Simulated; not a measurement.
**SiGe: one candidate of a structure search**

The task: take a trial cell of SiGe to zero force and stress.

Computed with an electronic-structure code (DFT PBE, scalar-relativistic, plane waves, PAW, unless a step's input says otherwise).

### Step 1. The system as given

It takes space group P4/mmm (No. 123, tetragonal). The conventional cell has a = 2.900 Å, b = 2.900 Å, c = 4.101 Å, α = 90.00°, β = 90.00°, γ = 90.00°. Si (site symmetry 4/mmm) has 4 Si at 2.90 Å and 8 Ge at 2.90 Å as nearest neighbours. Ge (site symmetry 4/mmm) has 4 Ge at 2.90 Å and 8 Si at 2.90 Å as nearest neighbours.

As a file:

```
Si Ge
1.0
     2.89970    0.00000    0.00000
     0.00000    2.89970    0.00000
     0.00000    0.00000    4.10079
Si Ge
1 1
Direct
  0.00000 0.00000 0.00000
  0.50000 0.50000 0.50000
```


### Step 2. Probe: one point on a coarse mesh

Input file input.yaml:

```yaml
crystal:
  lattice:
    - [2.89969587, 0.0, 0.0]
    - [0.0, 2.89969587, 0.0]
    - [0.0, 0.0, 4.10078923]
  atoms:
    - { symbol: Si, position: [0.0, 0.0, 0.0] }
    - { symbol: Ge, position: [0.5, 0.5, 0.5] }
basis:
  ecutwfc: 420
kpoints:
  mp_grid: { grid: [6, 6, 4] }
hamiltonian:
  xc: pbe
scf:
  occupations: { method: gaussian, width: 0.1 }
  lower_state_search: "off"
output:
  forces: true
  stress: true
  eigenvalues: true
```

The run is started by

```bash
$ dft run input.yaml --threads 1 --pin off --max-ram 2560MiB --backend cpu --events-out ev --progress --plain --runs-dir out
```

Log:

```text
[... 32 lines left out ...]
SCF 1 converged in 6 iterations: F = -4929.645127 eV  dr2 = 7.55e-9
SCF converged after 6 iterations
Free energy (F): -4929.645127 eV
Harris-Foulkes:  -4929.645127 eV  (|F-HF|=1.22e-8)
Internal energy: -4929.640899 eV  (E = F + TS)
E sigma→0 (E₀):  -4929.643013 eV
Entropy (-TS):   -0.004228 eV (-2.114 meV/atom)
Fermi energy:    10.407442 eV
--- Per-component energies (eV) ---
  E_band       = -101.366757
  E_kinetic    = 149.439036
  E_local      = -2445.248471  (includes V_loc(G=0)·N_el)
  E_nonlocal   = 440.892576
  E_hartree    = 1086.460653
  E_xc         = -131.056531
  E_vxc        = -111.565380  (∫ρ·V_xc dr)
  E_paw        = -2528.136933  (= ΣΔE_a)
  E_vpaw       = -307.811120  (= ΣTr[D̂ρ^β])
  E_aug_tail   = 0.000333  (compensation charges beyond the density's cutoff)
  E_ewald      = -1501.991563
  E_smearing   = -0.004228  (= −TS)
  E_closure    = -0.000000  (closes the sum)
  Σ components = -4929.645127   (vs F -4929.645127, Δ=0.00e0)
--- Forces (eV/Å), atoms counted from 1 ---
  atom   1  Si    -0.00000000     0.00000000     0.00000000
  atom   2  Ge     0.00000000    -0.00000000    -0.00000000
  max |Σ_I F_I| component: 2.68e-29 eV/Å
--- Stress (GPa, compression-positive) ---
        1.864615       0.000000       0.000000
        0.000000       1.864615       0.000000
        0.000000       0.000000      -1.705533
  P = ⅓ Tr σ = 0.6746 GPa (6.746 kbar)
--- Band table (eV; the first three rows and the last of 30) ---
  k-point 0: bands = ["-14.3412", "-14.2785", "-14.2239", "-14.2239", "-14.2074", "-2.9697", "5.5572", "5.8744", "13.2760", "13.2760", "16.0020", "16.7436", "20.0497", "20.0613", "20.0613", "23.0732", "23.0732"]
  k-point 1: bands = ["-14.3411", "-14.2759", "-14.2244", "-14.2244", "-14.2074", "-2.4322", "1.9964", "10.2912", "13.8009", "13.8009", "16.4315", "17.3339", "17.8020", "17.8020", "18.6054", "21.1780", "24.8573"]
  k-point 2: bands = ["-14.3409", "-14.2734", "-14.2249", "-14.2249", "-14.2074", "-1.1374", "-0.3704", "14.7520", "15.3386", "15.3386", "15.3584", "15.3584", "15.4251", "17.1576", "18.9763", "19.4630", "20.5969"]
  k-point 29: bands = ["-14.2953", "-14.2658", "-14.2658", "-14.2064", "-14.1599", "5.8311", "6.9833", "7.9466", "7.9466", "8.1869", "8.1869", "9.5778", "9.9354", "23.6466", "23.9948", "24.2300", "24.2300"]
```

Wall time 0.87 s (1 thread of Intel Xeon Platinum 8488C (Sapphire Rapids), shared host); peak memory 0.34 GiB.

Read-out: pressure 0.7 GPa, largest force 0.00 eV/Å, gap on this mesh none (metal). The relaxation goes to the converged mesh at once.

### Step 3. Full relaxation

Edit input.yaml of step 2 so:

```diff
@@ -11,3 +11,3 @@
 kpoints:
-  mp_grid: { grid: [6, 6, 4] }
+  mp_grid: { grid: [20, 20, 14] }
 hamiltonian:
@@ -16,3 +16,2 @@
   occupations: { method: gaussian, width: 0.1 }
-  lower_state_search: "off"
 output:
@@ -21 +20,10 @@
   eigenvalues: true
+  write_density: true
+  write_potential: true
+  elf: true
+  volumetric_format: npy
+relax:
+  adjacent_minimum: "off"
+  f_tol: 0.01
+  max_steps: 80
+  cell: { stress_tol: 0.05 }
```

The run is started by

```bash
$ dft run input.yaml --threads 1 --pin off --max-ram 2560MiB --backend cpu --events-out ev --progress --plain --runs-dir out
```

Log:

```text
Warning: RAYON_NUM_THREADS=1 ignored (pool sized by the plan → 1); use --threads N
Engine: dft, x86_64-unknown-linux-gnu
Pseudopotentials: kind: paw
Pseudopotential: Si, paw, valence charge 4, recommended cutoff 420 eV (normal), Si.paw
Pseudopotential: Ge, paw, valence charge 14, recommended cutoff 420 eV (normal), Ge.paw
Functional definition: PBE
  parameter kappa = 0.804
  parameter beta = 0.06672455060314922
  exchange = pbe_x(kappa = kappa, mu = beta*pi^2/3)
  correlation = pbe_c(beta = beta)
Crystal: 2 atoms, lattice volume = 34.480 Å³
Basis set: ecut = 420 eV, 673 PW (Γ), exchange–correlation on 40×40×60 points (8 copies of the dense FFT grid, shifted against one another)
Bands: 13, of which v1, the nominal top of the filled ones, is band 9 counted from 1 (8 counted from 0)
Symmetry: 16 space group operations
Space group: P4/mmm (ITA 123), of the structure as read, at distance tolerance 3.3e-5 Å
k-points: 528 of 5600
Non-local potential: Si, projectors of the file, l = 0: 2, l = 1: 2, l = 2: 2
Non-local potential: Ge, projectors of the file, l = 0: 2, l = 1: 2, l = 2: 3, l = 3: 1
PAW form: soft (Blöchl's): semilocal exchange-correlation on the pseudo side does not see the compensation charge
PAW one-centre angular grid: Si, 110 points (default); XC on 64 Gauss nodes
PAW one-centre angular grid: Ge, 590 points (default); XC on 64 Gauss nodes
Initial density: superposition of atomic densities (neutral atoms: chi_scale 0, normalization atom), corrected by the library's trained network
Initial wavefunctions: pseudopotential atomic-orbital guess
Functional: x = pbe(κ = 0.804, μ = 0.2195149727645171), c = pbe(β = 0.06672455060314922)
SCF iter   1: F=—  HF=-4929.759008 eV  |F-HF|=—  |Δ(HF+E_count)|=         —  Δρ=1.04e-3  dr2=1.80e-4  ethr=1.77e-3  ⟨swp⟩=5.2  Hψ=83610  notcnv=0  defer=27
automatic band count: the SCF goes on with 17 bands, as 13 were too few: the levels above may hold too much charge
preconditioner: auto → none  [metal: Δε(μ)=0.007 eV  Ē_g=23.745 eV  σ=0.100 eV  W_gap=0.04  n_scr=6 (ndim 8)  ℏωp=26.8 eV  f_vac=0.000  D(μ)=0.87/eV (n_scr^D=2)  sad-step TF]
SCF iter   2: F=—  HF=-4929.759080 eV  |F-HF|=—  |Δ(HF+E_count)|=   7.20e-5  Δρ=5.70e-4  dr2=7.69e-5  ethr=9.98e-7  ⟨swp⟩=2.0  Hψ=17382  notcnv=0  defer=55
SCF iter   3: F=—  HF=-4929.759148 eV  |F-HF|=—  |Δ(HF+E_count)|=   6.83e-5  Δρ=2.92e-4  dr2=1.60e-5  ethr=4.27e-7  ⟨swp⟩=2.0  Hψ=10088  notcnv=0  defer=55
SCF iter   4: F=—  HF=-4929.759169 eV  |F-HF|=—  |Δ(HF+E_count)|=   2.08e-5  Δρ=6.68e-5  dr2=1.39e-6  ethr=8.90e-8  ⟨swp⟩=2.5  Hψ=10122  notcnv=0  defer=55
SCF iter   5: F=—  HF=-4929.759169 eV  |F-HF|=—  |Δ(HF+E_count)|=   1.26e-7  Δρ=3.13e-5  dr2=3.91e-7  ethr=7.72e-9  ⟨swp⟩=1.9  Hψ=10956  notcnv=0  defer=55
SCF iter   6: F=-4929.759169 eV  HF=-4929.759169 eV  |F-HF|=1.38e-9  |Δ(HF+E_count)|=   2.44e-7  Δρ=2.83e-6  dr2=1.81e-9  ethr=5.56e-10  ⟨swp⟩=8.6  Hψ=53201  notcnv=0
SCF 1 converged in 6 iterations: F = -4929.759169 eV  dr2 = 1.81e-9
relax step   1: F+E_penalty+E_count = -4929.75916884 eV  Δ(F+E_penalty+E_count) = +0.000e0 eV  max|allowed force component| = 1.480e-28 eV/Å  Δτ_max = 0.0000 Å  P = +0.357 GPa  Ω = 34.480 Å³  (6 SCF iters, dr2 threshold 1.00e-7 eV, accepted)
Crystal: 2 atoms, lattice volume = 34.708 Å³
Bands: 17, of which v1, the nominal top of the filled ones, is band 9 counted from 1 (8 counted from 0)
Initial density: handed on by an earlier stage of this run
Initial wavefunctions: those handed on with the density
iter 1 solved again at ethr=5.30e-7 eV; its pass at ethr=3.10e-3 eV (dr2=9.54e-5 eV) is discarded
SCF iter   1: F=—  HF=-4929.761346 eV  |F-HF|=—  |Δ(HF+E_count)|=         —  Δρ=5.09e-4  dr2=8.60e-5  ethr=5.30e-7  ⟨swp⟩=2.0  Hψ=56248  notcnv=0
preconditioner: auto → none  [metal: Δε(μ)=0.005 eV  Ē_g=23.706 eV  σ=0.100 eV  W_gap=0.03  n_scr=6 (ndim 8)  ℏωp=26.7 eV  f_vac=0.000  D(μ)=0.85/eV (n_scr^D=2)]
SCF iter   2: F=—  HF=-4929.761370 eV  |F-HF|=—  |Δ(HF+E_count)|=   2.38e-5  Δρ=2.28e-4  dr2=1.48e-5  ethr=4.78e-7  ⟨swp⟩=1.0  Hψ=8976  notcnv=0
iter 3 did not close the SCF: its close was put off for the readings that it lacked (scf_convergence_deferred on its scf_iter line)
SCF iter   3: F=-4929.761369 eV  HF=-4929.761369 eV  |F-HF|=3.68e-8  |Δ(HF+E_count)|=   1.17e-6  Δρ=2.12e-5  dr2=1.18e-7  ethr=8.21e-8  ⟨swp⟩=1.0  Hψ=8976  notcnv=0
iter 4 did not close the SCF: its close was put off for the readings that it lacked (scf_convergence_deferred on its scf_iter line)
SCF iter   4: F=-4929.761369 eV  HF=-4929.761369 eV  |F-HF|=2.53e-9  |Δ(HF+E_count)|=   3.54e-8  Δρ=7.79e-6  dr2=1.08e-8  ethr=6.58e-10  ⟨swp⟩=2.0  Hψ=13648  notcnv=0
iter 5 did not close the SCF: its close was put off for the readings that it lacked (scf_convergence_deferred on its scf_iter line)
SCF iter   5: F=-4929.761369 eV  HF=-4929.761369 eV  |F-HF|=1.13e-9  |Δ(HF+E_count)|=   1.83e-9  Δρ=1.94e-6  dr2=7.73e-10  ethr=5.98e-11  ⟨swp⟩=2.5  Hψ=13284  notcnv=0
SCF iter   6: F=-4929.761369 eV  HF=-4929.761369 eV  |F-HF|=7.28e-12  |Δ(HF+E_count)|=  3.52e-10  Δρ=1.27e-7  dr2=9.33e-12  ethr=4.29e-12  ⟨swp⟩=4.0  Hψ=36459  notcnv=0
SCF 2 converged in 6 iterations: F = -4929.761369 eV  dr2 = 9.33e-12
relax step   2: F+E_penalty+E_count = -4929.76136875 eV  Δ(F+E_penalty+E_count) = -2.200e-3 eV  max|allowed force component| = 3.501e-30 eV/Å  Δτ_max = 0.0000 Å  P = -0.106 GPa  Ω = 34.708 Å³  energy of the carried Pulay correction = -4.597e-5 eV  (6 SCF iters, dr2 threshold 2.00e-7 eV, accepted)
Crystal: 2 atoms, lattice volume = 34.617 Å³
Basis set: ecut = 420 eV, 657 PW (Γ), exchange–correlation on 40×40×60 points (8 copies of the dense FFT grid, shifted against one another)
iter 1 solved again at ethr=1.52e-7 eV; its pass at ethr=3.10e-3 eV (dr2=2.74e-5 eV) is discarded
SCF iter   1: F=—  HF=-4929.761582 eV  |F-HF|=—  |Δ(HF+E_count)|=         —  Δρ=3.52e-4  dr2=3.49e-5  ethr=1.52e-7  ⟨swp⟩=2.0  Hψ=55661  notcnv=0
preconditioner: auto → none  [metal: Δε(μ)=0.004 eV  Ē_g=23.721 eV  σ=0.100 eV  W_gap=0.02  n_scr=6 (ndim 8)  ℏωp=26.8 eV  f_vac=0.000  D(μ)=0.85/eV (n_scr^D=2)]
SCF iter   2: F=—  HF=-4929.761612 eV  |F-HF|=—  |Δ(HF+E_count)|=   3.02e-5  Δρ=1.60e-4  dr2=6.91e-6  ethr=1.52e-7  ⟨swp⟩=1.0  Hψ=8976  notcnv=0
iter 3 did not close the SCF: its close was put off for the readings that it lacked (scf_convergence_deferred on its scf_iter line)
SCF iter   3: F=-4929.761612 eV  HF=-4929.761612 eV  |F-HF|=1.12e-8  |Δ(HF+E_count)|=   3.70e-7  Δρ=1.04e-5  dr2=2.01e-8  ethr=3.84e-8  ⟨swp⟩=1.0  Hψ=8976  notcnv=0
iter 4 did not close the SCF: its close was put off for the readings that it lacked (scf_convergence_deferred on its scf_iter line)
SCF iter   4: F=-4929.761612 eV  HF=-4929.761612 eV  |F-HF|=1.03e-8  |Δ(HF+E_count)|=  4.40e-10  Δρ=4.59e-6  dr2=4.06e-9  ethr=1.12e-10  ⟨swp⟩=2.0  Hψ=13747  notcnv=0
iter 5 did not close the SCF: its close was put off for the readings that it lacked (scf_convergence_deferred on its scf_iter line)
SCF iter   5: F=-4929.761612 eV  HF=-4929.761612 eV  |F-HF|=1.09e-11  |Δ(HF+E_count)|=   4.17e-9  Δρ=6.40e-7  dr2=7.26e-11  ethr=2.26e-11  ⟨swp⟩=2.0  Hψ=13426  notcnv=0
SCF iter   6: F=-4929.761612 eV  HF=-4929.761612 eV  |F-HF|=0.00e0  |Δ(HF+E_count)|=  7.28e-12  Δρ=1.04e-7  dr2=2.30e-12  ethr=1.00e-12  ⟨swp⟩=3.7  Hψ=34486  notcnv=0
SCF 3 converged in 6 iterations: F = -4929.761612 eV  dr2 = 2.30e-12
relax step   3: F+E_penalty+E_count = -4929.76161192 eV  Δ(F+E_penalty+E_count) = -2.432e-4 eV  max|allowed force component| = 1.578e-29 eV/Å  Δτ_max = 0.0000 Å  P = +0.107 GPa  Ω = 34.617 Å³  energy of the carried Pulay correction = -2.965e-5 eV  (6 SCF iters, dr2 threshold 2.00e-7 eV, accepted)
Crystal: 2 atoms, lattice volume = 34.667 Å³
iter 1 solved again at ethr=1.09e-8 eV; its pass at ethr=3.10e-3 eV (dr2=1.96e-6 eV) is discarded
SCF iter   1: F=—  HF=-4929.761633 eV  |F-HF|=—  |Δ(HF+E_count)|=         —  Δρ=9.67e-5  dr2=2.55e-6  ethr=1.09e-8  ⟨swp⟩=2.1  Hψ=52270  notcnv=0
preconditioner: auto → none  [metal: Δε(μ)=0.010 eV  Ē_g=23.713 eV  σ=0.100 eV  W_gap=0.05  n_scr=6 (ndim 8)  ℏωp=26.8 eV  f_vac=0.000  D(μ)=0.84/eV (n_scr^D=2)]
SCF iter   2: F=—  HF=-4929.761667 eV  |F-HF|=—  |Δ(HF+E_count)|=   3.45e-5  Δρ=4.44e-5  dr2=5.00e-7  ethr=1.09e-8  ⟨swp⟩=1.0  Hψ=8976  notcnv=0
iter 3 did not close the SCF: its close was put off for the readings that it lacked (scf_convergence_deferred on its scf_iter line)
SCF iter   3: F=-4929.761667 eV  HF=-4929.761667 eV  |F-HF|=6.27e-9  |Δ(HF+E_count)|=   1.10e-8  Δρ=3.70e-6  dr2=2.81e-9  ethr=2.78e-9  ⟨swp⟩=1.0  Hψ=8976  notcnv=0
iter 4 did not close the SCF: its close was put off for the readings that it lacked (scf_convergence_deferred on its scf_iter line)
SCF iter   4: F=-4929.761667 eV  HF=-4929.761667 eV  |F-HF|=3.19e-10  |Δ(HF+E_count)|=   2.52e-9  Δρ=1.68e-6  dr2=5.00e-10  ethr=1.56e-11  ⟨swp⟩=2.0  Hψ=13728  notcnv=0
iter 5 did not close the SCF: its close was put off for the readings that it lacked (scf_convergence_deferred on its scf_iter line)
SCF iter   5: F=-4929.761667 eV  HF=-4929.761667 eV  |F-HF|=1.82e-11  |Δ(HF+E_count)|=  3.27e-11  Δρ=3.66e-7  dr2=2.84e-11  ethr=2.78e-12  ⟨swp⟩=2.0  Hψ=11642  notcnv=0
SCF iter   6: F=-4929.761667 eV  HF=-4929.761667 eV  |F-HF|=9.09e-13  |Δ(HF+E_count)|=  5.46e-12  Δρ=4.16e-8  dr2=3.58e-13  ethr=1.00e-12  ⟨swp⟩=4.0  Hψ=31768  notcnv=0
SCF 4 converged in 6 iterations: F = -4929.761667 eV  dr2 = 3.58e-13
relax step   4: F+E_penalty+E_count = -4929.76166713 eV  Δ(F+E_penalty+E_count) = -5.522e-5 eV  max|allowed force component| = 1.553e-30 eV/Å  Δτ_max = 0.0000 Å  P = -0.003 GPa  Ω = 34.667 Å³  energy of the carried Pulay correction = -3.897e-5 eV  (6 SCF iters, dr2 threshold 1.37e-7 eV, accepted)
Initial wavefunctions: pseudopotential atomic-orbital guess (no wavefunctions were taken with the density)
iter 1 solved again at ethr=8.65e-8 eV; its pass at ethr=3.10e-3 eV (dr2=1.56e-5 eV) is discarded
SCF iter   1: F=—  HF=-4929.761499 eV  |F-HF|=—  |Δ(HF+E_count)|=         —  Δρ=3.76e-4  dr2=1.02e-6  ethr=8.65e-8  ⟨swp⟩=2.9  Hψ=66010  notcnv=0
preconditioner: auto → none  [metal: Δε(μ)=0.009 eV  Ē_g=23.712 eV  σ=0.100 eV  W_gap=0.05  n_scr=6 (ndim 8)  ℏωp=26.8 eV  f_vac=0.000  D(μ)=0.84/eV (n_scr^D=2)]
SCF iter   2: F=—  HF=-4929.761673 eV  |F-HF|=—  |Δ(HF+E_count)|=   1.74e-4  Δρ=1.88e-4  dr2=2.54e-7  ethr=5.65e-9  ⟨swp⟩=1.0  Hψ=8990  notcnv=0
SCF iter   3: F=—  HF=-4929.761714 eV  |F-HF|=—  |Δ(HF+E_count)|=   4.14e-5  Δρ=1.90e-6  dr2=5.44e-10  ethr=1.41e-9  ⟨swp⟩=1.0  Hψ=8976  notcnv=0
SCF iter   4: F=—  HF=-4929.761714 eV  |F-HF|=—  |Δ(HF+E_count)|=  1.16e-10  Δρ=4.07e-7  dr2=3.57e-11  ethr=3.02e-12  ⟨swp⟩=2.0  Hψ=13748  notcnv=0
iter 5 did not close the SCF: its close was put off for the readings that it lacked (scf_convergence_deferred on its scf_iter line)
SCF iter   5: F=-4929.761714 eV  HF=-4929.761714 eV  |F-HF|=6.37e-12  |Δ(HF+E_count)|=  6.37e-12  Δρ=2.04e-7  dr2=6.17e-12  ethr=1.00e-12  ⟨swp⟩=1.1  Hψ=9147  notcnv=0
SCF iter   6: F=-4929.761714 eV  HF=-4929.761714 eV  |F-HF|=0.00e0  |Δ(HF+E_count)|=  7.28e-12  Δρ=2.82e-8  dr2=1.66e-13  ethr=1.00e-12  ⟨swp⟩=3.3  Hψ=29042  notcnv=0
SCF 5 converged in 6 iterations: F = -4929.761714 eV  dr2 = 1.66e-13
relax step   5: F+E_penalty+E_count = -4929.76171440 eV  Δ(F+E_penalty+E_count) = -4.727e-5 eV  max|allowed force component| = 3.168e-30 eV/Å  Δτ_max = 0.0000 Å  P = -0.002 GPa  Ω = 34.667 Å³  stress off target by 1.20e-2 GPa  SCF on the basis re-selected at this cell (its energy is not comparable with the rows above)  (6 SCF iters)
basis re-selected at this cell: Δ(F+E_penalty+E_count) = -4.727e-5 eV, ΔP = +0.001 GPa vs the last step (what re-selecting the basis moved, of the pressure what is left beyond the Pulay correction that the steps carried, after the strain that the cell walked since its last selection, with what the two solves' SCF thresholds leave and, on support functions, any second-order correction that the steps lacked; it is no measure of the basis error at this ecutwfc). This SCF's stress stands 1.20e-2 GPa from its target on what of the cell is left free (relax.cell.stress_tol is 5.00e-2 GPa) and its largest allowed force component is 3.17e-30 eV/Å (relax.f_tol is 1.00e-2 eV/Å): within both
SCF converged after 6 iterations
Free energy (F): -4929.761714 eV
Harris-Foulkes:  -4929.761714 eV  (|F-HF|=0.00e0)
Internal energy: -4929.757530 eV  (E = F + TS)
E sigma→0 (E₀):  -4929.759622 eV
Entropy (-TS):   -0.004184 eV (-2.092 meV/atom)
Fermi energy:    10.438234 eV
--- Per-component energies (eV) ---
  E_band       = -102.499215
  E_kinetic    = 149.127468
  E_local      = -2442.317806  (includes V_loc(G=0)·N_el)
  E_nonlocal   = 441.003101
  E_hartree    = 1084.553028
  E_xc         = -130.983145
  E_vxc        = -111.463130  (∫ρ·V_xc dr)
  E_paw        = -2528.197810  (= ΣΔE_a)
  E_vpaw       = -307.955203  (= ΣTr[D̂ρ^β])
  E_aug_tail   = 0.000296  (compensation charges beyond the density's cutoff)
  E_ewald      = -1502.942662
  E_smearing   = -0.004184  (= −TS)
  E_closure    = 0.000000  (closes the sum)
  Σ components = -4929.761714   (vs F -4929.761714, Δ=0.00e0)
--- Forces (eV/Å), atoms counted from 1 ---
  atom   1  Si    -0.00000000     0.00000000     0.00000000
  atom   2  Ge     0.00000000     0.00000000     0.00000000
  max |Σ_I F_I| component: 6.29e-30 eV/Å
--- Stress (GPa, compression-positive) ---
       -0.008886      -0.000000       0.000000
       -0.000000      -0.008886      -0.000000
        0.000000      -0.000000       0.012034
  P = ⅓ Tr σ = -0.0019 GPa (-0.019 kbar)
--- Band table (eV; the first three rows and the last of 528) ---
  k-point 0: bands = ["-14.3874", "-14.3271", "-14.2779", "-14.2779", "-14.2652", "-2.9961", "5.7848", "6.0102", "12.9324", "12.9324", "15.7637", "16.3460", "19.8985", "19.9393", "19.9393", "22.8967", "22.8967"]
  k-point 1: bands = ["-14.3874", "-14.3268", "-14.2780", "-14.2780", "-14.2652", "-2.9507", "4.7055", "7.1603", "12.9767", "12.9767", "15.8017", "16.3987", "19.5878", "19.5878", "19.7585", "23.2314", "23.3007"]
  k-point 2: bands = ["-14.3873", "-14.3260", "-14.2781", "-14.2781", "-14.2651", "-2.8148", "3.5985", "8.4770", "13.1093", "13.1093", "15.9145", "16.5586", "18.8421", "18.8421", "19.3683", "22.3733", "24.1991"]
  k-point 527: bands = ["-14.3459", "-14.3170", "-14.3170", "-14.2598", "-14.2204", "5.6543", "6.7766", "7.8864", "7.8864", "8.0928", "8.0928", "9.4005", "9.7630", "23.9593", "24.3121", "24.5368", "24.5368"]
--- Relaxed structure (4 steps of the walk, 4 accepted, 1 SCFs on fresh bases) ---
  F+E_penalty+E_count = -4929.76171440 eV   max|allowed force component| = 3.168e-30 eV/Å   (the final SCF, on the basis selected at the relaxed cell)
  cell:  # Å, volume = 34.6668 Å³
    - [2.9273432491950477, 1.7158085181403204e-33, -3.431617036280641e-32]
    - [1.7158085181403204e-33, 2.9273432491950477, 8.150090461166523e-34]
    - [-4.4647962095262903e-32, 1.1525968475679282e-33, 4.045444174905424]
  atoms:
    - { symbol: Si, position: [-1.1524620270144624e-33, 1.3387447229614197e-34, 1.4676518930016096e-36] }
    - { symbol: Ge, position: [0.5, 0.5, 0.5000000000000001] }
```

Run time: 60 s. Hardware: 1 thread of Intel Xeon Platinum 8488C (Sapphire Rapids), shared host; peak memory 0.63 GiB.

The steps of the relaxation:

| step | E - E(step 1) (eV/cell) | largest force component (eV/Å) | pressure (GPa) | volume (Å³) |
| --- | --- | --- | --- | --- |
| 1 | 0.0000 | 0.0000 | 0.36 | 34.48 |
| 2 | -0.0022 | 0.0000 | -0.11 | 34.71 |
| 3 | -0.0024 | 0.0000 | 0.11 | 34.62 |
| 4 | -0.0025 | 0.0000 | 0.00 | 34.67 |
| 5 | -0.0025 | 0.0000 | 0.00 | 34.67 |

Step 1 is the start. Step 5 repeats the geometry before it on a plane-wave basis chosen anew for that cell, so its energy need not be comparable with the rows above.

|  | before | after | change |
| --- | --- | --- | --- |
| a (Å) | 2.900 | 2.927 | +1.0 % |
| b (Å) | 2.900 | 2.927 | +1.0 % |
| c (Å) | 4.101 | 4.045 | -1.3 % |
| volume (Å³/atom) | 17.24 | 17.33 | +0.5 % |
| shortest distance (Å) | 2.900 | 2.894 | -0.2 % |
| space group (0.01 Å) | P4/mmm | P4/mmm | same |

Forces and stress were held to the start's 16 operations: a distortion of lower symmetry was not tested.

Density in a lattice plane of the grid's cell (edges 2.93 and 4.05 Å, at 0.000 of the third edge), which holds Si.

Values in e/Å³, 12 rows by 8 columns:
```
0.17 0.28 0.36 0.26 0.21 0.26 0.36 0.28
0.35 0.36 0.31 0.22 0.18 0.22 0.31 0.36
0.29 0.27 0.23 0.18 0.16 0.18 0.23 0.27
0.17 0.17 0.17 0.17 0.17 0.17 0.17 0.17
0.11 0.12 0.14 0.17 0.18 0.17 0.14 0.12
0.09 0.10 0.14 0.17 0.16 0.17 0.14 0.10
0.11 0.12 0.14 0.17 0.18 0.17 0.14 0.12
0.17 0.17 0.17 0.17 0.17 0.17 0.17 0.17
0.29 0.27 0.23 0.18 0.16 0.18 0.23 0.27
0.35 0.36 0.31 0.22 0.18 0.22 0.31 0.36
0.17 0.28 0.36 0.26 0.21 0.26 0.36 0.28
0.04 0.18 0.36 0.28 0.22 0.28 0.36 0.18
```
Columns run along the first of these edges and rows up along the second, over one cell in 8 and 12 even steps from the bottom left corner. Atoms in the plane (fractional): Si at (1.00, 0.00).

ELF in the same plane.

Ten even steps from '0' (0.11) to '9' (0.79):
```
765689875557898656
556789865456898765
778898754345789887
889887543334578898
888765432223456788
655543322222334555
333222222222222233
111112222222221111
000011222322211000
000011223332211000
000011222322211000
111112222222221111
333222222222222233
655543322222334555
888765432223456788
889887543334578898
778898754345789887
556789865456898765
765689875557898656
976679976567997667
```
Columns run along the first of these edges and rows up along the second, over one cell in 18 and 20 even steps from the bottom left corner. Atoms in the plane (fractional): Si at (1.00, 0.00).

Both are smooth fields of the valence electrons: close to the nuclei they are not physical.

The highest ELF values outside the cores: 0.74 in the shell around Si, 0.9 Å from Si.

(Part 1 of 2 ends here.)
